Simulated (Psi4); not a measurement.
# PBE0/cc-pV5Z (density fitting, sweep point 4) run of SeF2 (SMILES F[Se]F)

Aim: the vertical ionisation energy of SeF2 at PBE0/cc-pV5Z (density fitting, sweep point 4), from 2 runs. 

The results are computed with Psi4 1.11.

### Step 1. The molecule

SeF2: 3 atoms, total charge 0, spin state singlet. SMILES: `F[Se]F`. Geometry: a GFN2-xTB relaxation, a rough one for these elements and not checked as a minimum.

Bond lengths: Se1–F2 1.794 Å, Se1–F3 1.792 Å. Angles: F2–Se1–F3 94.7°.

### Step 2. A single-point energy at PBE0/cc-pV5Z (density fitting, sweep point 4)

calc.dat

```
memory 1600 mb

molecule geom {
  0 1
  Se     0.004560    -0.007890    -0.809500
  F      1.316670    -0.018700     0.413670
  F     -1.321230     0.026590     0.395840
  units angstrom
  symmetry c1
}

set globals {
  basis cc-pV5Z
  reference rks
  puream true
  scf_type df
  dft_radial_points 99
  dft_spherical_points 590
}

e, wfn = energy('pbe0', return_wfn=True)
print_variables()
```

The run is started by

```
$ psi4 calc.dat calc.out -n 1
```

calc.out:

```text
[...]
  Running in c1 symmetry.
[...]
  Nuclear repulsion =  196.869732129516535
[...]
  Multiplicity = 1
[...]
  Nalpha       = 26
  Nbeta        = 26
[...]
    Number of basis functions: 286
[...]
   @DF-RKS iter   1: -2600.10166485637319   -2.15626e+00   1.02562e-02 DIIS/ADIIS
[...]
   @DF-RKS iter   7: -2600.87795804804819   -4.59255e-07   8.06846e-07 DIIS
[...]
    Orbital Energies [Eh]
    ---------------------
    Doubly Occupied:
       1A   -454.382976     2A    -58.320675     3A    -52.333282
       4A    -52.332132     5A    -52.326194     6A    -24.793264
       7A    -24.792947     8A     -8.004386     9A     -5.934011
      10A     -5.930366    11A     -5.912164    12A     -2.262222
      13A     -2.261309    14A     -2.246059    15A     -2.243093
      16A     -2.239161    17A     -1.240523    18A     -1.216744
      19A     -0.744891    20A     -0.536572    21A     -0.503880
      22A     -0.485803    23A     -0.455036    24A     -0.443917
      25A     -0.442837    26A     -0.275537
[...]
  @DF-RKS Final Energy: -2600.87795804804819
   => Energetics <=
    Nuclear Repulsion Energy =            196.8697321295165352
    One-Electron Energy =               -4013.2444477699418712
    Two-Electron Energy =                1296.7074238625134512
    DFT Exchange-Correlation Energy =     -81.2106662701361728
    Empirical Dispersion Energy =           0.0000000000000000
    VV10 Nonlocal Energy =                  0.0000000000000000
    Total Energy =                      -2600.8779580480477307
[...]
 Multipole Moments:
 ------------------------------------------------------------------------------------
     Multipole            Electronic (a.u.)      Nuclear  (a.u.)        Total (a.u.)
 ------------------------------------------------------------------------------------
 L = 1.  Multiply by 2.5417464519 to convert [e a0] to [Debye]
 Dipole X            :         -0.0194882            0.0165478           -0.0029404
 Dipole Y            :         -3.7518987            2.8531050           -0.8987937
 Dipole Z            :          0.0000000           -0.0000000            0.0000000
 Magnitude           :                                                    0.8987985
[...]
```

Wall time 47 s (1 thread of Intel Xeon Platinum 8175M at 2.50GHz (Skylake/Cascade Lake), shared host); peak memory 2 GiB.

### Step 3. The doublet cation

calc.inp

```
memory 1.6 GB

molecule system {
  1 2
  Se     0.004560    -0.007890    -0.809500
  F      1.316670    -0.018700     0.413670
  F     -1.321230     0.026590     0.395840
  symmetry c1
}

set basis cc-pV5Z
set reference uks
set puream true
set scf_type df
set dft_radial_points 99
set dft_spherical_points 590
set maxiter 150

energy("pbe0")
```

The run is started by

```
$ psi4 calc.inp calc.out -n 1
```

calc.out:

```text
[...]
  Running in c1 symmetry.
[...]
  Nuclear repulsion =  196.869732129516535
[...]
  Multiplicity = 2
[...]
  Nalpha       = 26
  Nbeta        = 25
[...]
    Number of basis functions: 286
[...]
   @DF-UKS iter   1: -2599.83282580034529   -1.88742e+00   9.88295e-03 DIIS/ADIIS
[...]
   @DF-UKS iter  10: -2600.50294944261987   -5.79880e-08   1.54160e-07 DIIS
[...]
   @S^2 Observed:                7.539999843E-01
[...]
    Orbital Energies [Eh]
    ---------------------
    Alpha Occupied:
       1A   -454.750655     2A    -58.684056     3A    -52.695445
       4A    -52.694947     5A    -52.694190     6A    -25.092295
       7A    -25.091882     8A     -8.366522     9A     -6.290237
      10A     -6.286800    11A     -6.286379    12A     -2.614627
      13A     -2.614502    14A     -2.612452    15A     -2.609429
      16A     -2.609332    17A     -1.529640    18A     -1.502624
      19A     -1.075901    20A     -0.822122    21A     -0.794078
      22A     -0.784909    23A     -0.742204    24A     -0.728122
      25A     -0.720012    26A     -0.620073
    Alpha Virtual:
[...]
  @DF-UKS Final Energy: -2600.50294944261987
   => Energetics <=
    Nuclear Repulsion Energy =            196.8697321295165352
    One-Electron Energy =               -3996.1913812146945020
    Two-Electron Energy =                1279.7456152476147508
    DFT Exchange-Correlation Energy =     -80.9269156050572320
    Empirical Dispersion Energy =           0.0000000000000000
    VV10 Nonlocal Energy =                  0.0000000000000000
    Total Energy =                      -2600.5029494426203200
[...]
 Multipole Moments:
 ------------------------------------------------------------------------------------
     Multipole            Electronic (a.u.)      Nuclear  (a.u.)        Total (a.u.)
 ------------------------------------------------------------------------------------
 L = 1.  Multiply by 2.5417464519 to convert [e a0] to [Debye]
 Dipole X            :         -0.0215518            0.0165478           -0.0050040
 Dipole Y            :         -3.9849614            2.8531050           -1.1318564
 Dipole Z            :          0.0000000           -0.0000000            0.0000000
 Magnitude           :                                                    1.1318674
[...]
```

Run time: 78 s. Hardware: 1 thread of Intel Xeon Platinum 8175M at 2.50GHz (Skylake/Cascade Lake), shared host; peak memory 2 GiB.

### Step 4. Outcome

Level: PBE0/cc-pV5Z (density fitting, sweep point 4).

| quantity | value |
| --- | --- |
| singlet SeF2: total energy | -2600.87796 Eh |
| singlet SeF2: dipole moment | 2.28 D |
| singlet SeF2: HOMO energy | -7.50 eV |
| singlet SeF2: LUMO energy | -2.97 eV |
| singlet SeF2: HOMO–LUMO gap | 4.53 eV |
| doublet cation: total energy | -2600.50295 Eh |
| doublet cation: HOMO energy (highest over α and β) | -16.87 eV |
| doublet cation: LUMO energy (lowest over α and β) | -12.88 eV |
| doublet cation: ⟨S²⟩ | 0.754 |
| vertical ionisation energy (to the doublet cation) | 10.205 eV |

The vertical ionisation energy comes to 10.20 eV (235 kcal/mol). −ε(HOMO) before ionisation, 7.50 eV, is 2.71 eV below this ionisation energy.
